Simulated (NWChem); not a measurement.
|  | SMILES | formula | geometry optimised at |
|---|---|---|---|
| A | FC(=C)F | C2H2F2 | PBE0/def2-SVP |
| B | OCCO | C2H6O2 | PBE0/def2-SVP |
| C | [F][Mg][F] | MgF2 | B3LYP/6-31G* (spherical d) |
| D | C=C/C=C/C | C5H8 | PBE0/def2-SVP |

**Question.** Rank by dipole moment, lowest first, as NWChem gives it at B3LYP/6-31G*. Flexible species stand in one conformer each, which need not be the lowest.

**Answer.** C (0.00 D), D (0.59 D), A (0.91 D), B (2.61 D)
